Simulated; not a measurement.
**La (diamond type): how the settings move a single-point run**

Aim: see which settings change the result for La (diamond type), by how much, and at what cost.

Program: an electronic-structure code. Level of theory: reference: DFT, LDA, PAW with the program's default frozen-core files, scalar-relativistic. These are calculated values, not measurements.

2 further runs of the same task are left out: 1 for a known fault of the program, 1 that didn't finish. Runs told in other sessions of the task aren't counted.

**1. The structure to begin with**

It takes space group Fd-3m (No. 227, cubic). The conventional cell has a = 6.513 Å, b = 6.513 Å, c = 6.513 Å, α = 90.00°, β = 90.00°, γ = 90.00°. La (site symmetry -43m) is surrounded by 4 La at 2.82 Å.

Coordinates:

```xyz
2
Lattice="0.0000 3.2564 3.2564 3.2564 0.0000 3.2564 3.2564 3.2564 0.0000" Properties=species:S:1:pos:R:3 pbc="T T T"
La   -0.8141   -0.8141   -0.8141
La    0.8141    0.8141    0.8141
```

**2. Reference**

input.yaml reads:

```yaml
crystal:
  lattice:
    - [0.0, 3.2563881687, 3.2563881687]
    - [3.2563881687, 0.0, 3.2563881687]
    - [3.2563881687, 3.2563881687, 0.0]
  atoms:
    - { symbol: La, position: [-0.125, -0.125, -0.125] }
    - { symbol: La, position: [0.125, 0.125, 0.125] }
kpoints:
  mp_grid: { grid: [11, 11, 11] }
  band_path:
    path:
      - [0.0, 0.0, 0.0]
      - [0.5, 0.0, 0.5]
      - [0.625, 0.25, 0.625]
      - [0.375, 0.375, 0.75]
      - [0.0, 0.0, 0.0]
      - [0.5, 0.5, 0.5]
      - [0.5, 0.25, 0.75]
      - [0.5, 0.0, 0.5]
    npoints: 8
scf:
  occupations: { method: fermi_dirac, width: 0.05 }
hamiltonian:
  xc: lda
  pseudopotentials: { kind: paw }
output:
  forces: true
  stress: true
  eigenvalues: true
  populations: true
  dos: { projected: true, de: 0.2, e_range: [-14, 8] }
```

Run with:

```bash
$ dft run input.yaml --threads 1 --pin off --max-ram 2048MiB --backend cpu --events-out ev --progress --plain --runs-dir out
```

Excerpt of the output:

```text
[...]
Basis set: ecut = 420 eV, 1363 PW (Γ)
[...]
k-points: 56 of 1331
[...]
SCF iter   1: F=—  HF=-12150.559630 eV  |F-HF|=—  |Δ(HF+E_count)|=         —  Δρ=7.02e-3  dr2=2.21e-2  ethr=1.77e-3  ⟨swp⟩=5.2  Hψ=4479  notcnv=0
preconditioner: auto → Kerker (q_TF=auto, 2.255 Å⁻¹)  [metal: Δε(μ)=0.084 eV  Ē_g=12.326 eV  σ=0.050 eV  W_gap=0.37  n_scr=14 (ndim 8)  ℏωp=19.0 eV  f_vac=0.000  D(μ)=1.23/eV (n_scr^D=8)]
SCF iter   2: F=—  HF=-12150.555278 eV  |F-HF|=—  |Δ(HF+E_count)|=   4.35e-3  Δρ=4.06e-3  dr2=8.21e-3  ethr=1.00e-4  ⟨swp⟩=2.1  Hψ=1939  notcnv=0
[...]
SCF iter   5: F=—  HF=-12150.553195 eV  |F-HF|=—  |Δ(HF+E_count)|=   1.43e-6  Δρ=3.90e-5  dr2=1.34e-6  ethr=4.35e-8  ⟨swp⟩=2.4  Hψ=1358  notcnv=0
SCF iter   6: F=-12150.553195 eV  HF=-12150.553195 eV  |F-HF|=1.48e-8  |Δ(HF+E_count)|=   2.13e-8  Δρ=1.13e-5  dr2=7.50e-8  ethr=4.55e-10  ⟨swp⟩=5.8  Hψ=4565  notcnv=0
[...]
SCF converged after 6 iterations
Free energy (F): -12150.553195 eV
[...]
E sigma→0 (E₀):  -12150.547695 eV
[...]
Fermi energy:    11.238435 eV
[...]
  P = ⅓ Tr σ = -0.0043 GPa (-0.043 kbar)
[...]
```

It took 6.2 s on 1 thread of Arm Neoverse V2, shared host; peak memory 0.34 GiB.

**3. Changing settings: mp_grid.shift [0.5, 0.5, 0.5]**

Changes to input.yaml since step 2:

```diff
@@ -9,3 +9,3 @@
 kpoints:
-  mp_grid: { grid: [11, 11, 11] }
+  mp_grid: { grid: [11, 11, 11], shift: [0.5, 0.5, 0.5] }
   band_path:
@@ -31,2 +31,5 @@
   populations: true
-  dos: { projected: true, de: 0.2, e_range: [-14, 8] }
+  write_density: true
+  write_potential: true
+  elf: true
+  volumetric_format: npy
```

Run with:

```bash
$ dft run input.yaml --threads 1 --pin off --max-ram 2048MiB --backend cpu --events-out ev --progress --plain --runs-dir out
```

Log, cut to the lines that bear on the results:

```text
Warning: crystal.symmetry: narrowed to the stabiliser of the k-point mesh — unitary ops 48 → 12; excluded 36 operations that carry a point of the 11×11×11 mesh (shift [0.5, 0.5, 0.5]) off the mesh (the run samples exactly the mesh kpoints.mp_grid names, as under crystal.symmetry.detect: [...]
La: projections on atomic orbitals take those of the free atom [Kr 4d10] 4f0 5s2 5p6 5d1 6s2, of charge +0.00 (hamiltonian.pseudopotentials.projection_atoms); the dataset's partial waves leave at most 1.9e-5 of an orbital's norm unspanned inside its sphere
[...]
Pseudopotentials: kind: paw
Pseudopotential: La, paw, valence charge 11, recommended cutoff 420 eV (normal)
Functional definition: SPW92
[...]
Crystal: 2 atoms, lattice volume = 69.062 Å³
Basis set: ecut = 420 eV, 1363 PW (Γ)
Bands: 15, of which v1, the nominal top of the filled ones, is band 11 counted from 1 (10 counted from 0)
Symmetry: 12 space group operations
k-points: 146 of 1331
[...]
SCF iter   1: F=—  HF=-12150.559451 eV  |F-HF|=—  |Δ(HF+E_count)|=         —  Δρ=7.01e-3  dr2=2.22e-2  ethr=1.77e-3  ⟨swp⟩=5.3  Hψ=11815  notcnv=0
[...]
SCF iter   6: F=-12150.553071 eV  HF=-12150.553071 eV  |F-HF|=1.15e-8  |Δ(HF+E_count)|=   1.40e-8  Δρ=6.71e-6  dr2=2.92e-8  ethr=4.55e-10  ⟨swp⟩=10.0  Hψ=18232  notcnv=0
[...]
NSCF: frozen V_eff on 57 k-points
SCF converged after 6 iterations
Free energy (F): -12150.553071 eV
[...]
E sigma→0 (E₀):  -12150.547444 eV
Entropy (-TS):   -0.011254 eV (-5.627 meV/atom)
Fermi energy:    11.235196 eV
[...]
--- Forces (eV/Å), atoms counted from 1 ---
  atom   1  La     0.00056812     0.00056812     0.00056812
  atom   2  La    -0.00056812    -0.00056812    -0.00056812
[...]
--- Stress (GPa, compression-positive) ---
        0.006417       0.004527       0.004527
        0.004527       0.006417       0.004527
        0.004527       0.004527       0.006417
  P = ⅓ Tr σ = 0.0064 GPa (0.064 kbar)
--- Band table (eV; the first three rows and the last of 146) ---
  k-point 0: bands = ["-22.3788", "-20.3074", "-6.5310", "-6.5310", "-6.5227", "-4.1008", "-4.0963", "-4.0963", "8.9428", "10.4334", "10.4334", "12.1786", "12.2360", "12.2360", "12.8728"]
[...]
--- Löwdin populations: 2 sites ---
  site symbol       q [e]
     0     La     10.9862
     1     La     10.9862
  spilling = 0.001251 (of n_electrons = 22.000000)
```

Wall time 14 s (1 thread of Arm Neoverse V2, shared host); peak memory 0.4 GiB.

Changing the k-point mesh hardly moves the energy: +0.1 meV/atom.

**4. Variant: mp_grid.grid [7, 7, 7], preconditioner kerker_dos, hubbard.sites [{species: La, l: f, u_eff: 8.0}], hubbard.double_counting fll**

Changes to input.yaml since step 2:

```diff
@@ -9,3 +9,3 @@
 kpoints:
-  mp_grid: { grid: [11, 11, 11] }
+  mp_grid: { grid: [7, 7, 7] }
   band_path:
@@ -23,2 +23,3 @@
   occupations: { method: fermi_dirac, width: 0.05 }
+  mixing: { preconditioner: kerker_dos }
 hamiltonian:
@@ -26,2 +27,3 @@
   pseudopotentials: { kind: paw }
+  hubbard: { sites: [{ species: La, l: f, u_eff: 8.0 }], double_counting: fll }
 output:
@@ -31,2 +33 @@
   populations: true
-  dos: { projected: true, de: 0.2, e_range: [-14, 8] }
```

Run with:

```bash
$ dft run input.yaml --threads 1 --pin off --max-ram 2048MiB --backend cpu --events-out ev --progress --plain --runs-dir out
```

Log, cut to the lines that bear on the results:

```text
La: projections on atomic orbitals take those of the free atom [Kr 4d10] 4f0 5s2 5p6 5d1 6s2, of charge +0.00 (hamiltonian.pseudopotentials.projection_atoms); the dataset's partial waves leave at most 1.9e-5 of an orbital's norm unspanned inside its sphere
[...]
Pseudopotentials: kind: paw
Pseudopotential: La, paw, valence charge 11, recommended cutoff 420 eV (normal)
Functional definition: SPW92
[...]
Crystal: 2 atoms, lattice volume = 69.062 Å³
Basis set: ecut = 420 eV, 1363 PW (Γ)
Bands: 15, of which v1, the nominal top of the filled ones, is band 11 counted from 1 (10 counted from 0)
Symmetry: 48 space group operations
Space group: Fd-3m (ITA 227), of the structure as read, at distance tolerance 4.1e-5 Å
k-points: 20 of 343
[...]
SCF iter   1: F=—  HF=-12149.817670 eV  |F-HF|=—  |Δ(HF+E_count)|=         —  Δρ=4.31e-2  dr2=1.23e0  ethr=3.10e-3  ⟨swp⟩=6.6  Hψ=1759  notcnv=0
[...]
NSCF: frozen V_eff on 57 k-points
SCF converged after 7 iterations
Free energy (F): -12149.271281 eV
[...]
E sigma→0 (E₀):  -12149.265537 eV
Entropy (-TS):   -0.011488 eV (-5.744 meV/atom)
Fermi energy:    11.606319 eV
[...]
--- Forces (eV/Å), atoms counted from 1 ---
  atom   1  La     0.00000000    -0.00000000     0.00000000
  atom   2  La     0.00000000    -0.00000000     0.00000000
[...]
--- Stress (GPa, compression-positive) ---
        5.192520       0.000000       0.000000
       -0.000000       5.192520      -0.000000
       -0.000000      -0.000000       5.192520
  P = ⅓ Tr σ = 5.1925 GPa (51.925 kbar)
--- Band table (eV; the first three rows and the last of 20) ---
  k-point 0: bands = ["-22.7407", "-20.6998", "-6.7948", "-6.7948", "-6.7948", "-4.3913", "-4.3913", "-4.3913", "8.9639", "10.3684", "10.3684", "12.5499", "12.5499", "12.5499", "15.5176"]
[...]
Occupation matrices written to <dir>
--- Löwdin populations: 2 sites ---
  site symbol       q [e]
     0     La     10.9874
     1     La     10.9874
  spilling = 0.001148 (of n_electrons = 22.000000)
```

It took 4.3 s on 1 thread of Arm Neoverse V2, shared host; peak memory 0.34 GiB.

Changing the k-point mesh, mixing, Hubbard U and double counting of the Hubbard term moves the energy by +641.0 meV/atom, and the pressure goes from 0.0 to 5.2 GPa. The U term adds an energy of its own, so the shift says nothing about which run is better.

**5. Side by side**

```
                                                                                                                               run     ending                                                     energy change  pressure (GPa)  gap (eV)  force (eV/Å)  cycles   time
                                                                                                                         reference  converged                                                                 0             0.0      0.00          0.00       6  6.2 s
                                                                                                  1: mp_grid.shift [0.5, 0.5, 0.5]  converged                                                     +0.1 meV/atom             0.0      0.00          0.00       6   14 s
2: mp_grid.grid [7, 7, 7], preconditioner kerker_dos, hubbard.sites [{species: La, l: f, u_eff: 8.0}], hubbard.double_counting fll  converged  +641.0 meV/atom (Hubbard term changed: no physical gain or loss)             5.2      0.00          0.00       7  4.3 s
```

Times don't compare one to one where runs were asked for different outputs or read a saved state (see the inputs); cycles may leave out searches for a lower state.

Residual by cycle in the longest SCF loop of each run; runs are numbered as in the table. The quantity is the density residual dr2, in eV.

```
cycle  reference    run 1    run 2
    1     0.0221   0.0222     1.23
    2    0.00821  0.00832    0.402
    3     2.8e-4   2.8e-4  0.00676
    4     9.6e-6   1.2e-5   4.4e-4
    5     1.3e-6   1.2e-6   3.6e-6
    6     7.5e-8   2.9e-8   3.0e-7
    7          -        -   1.0e-8
```

**Reading.** «mp_grid.shift [0.5, 0.5, 0.5]» moves the energy by +0.1 meV/atom. A changed U is a change of model: its shifts are not errors of convergence.
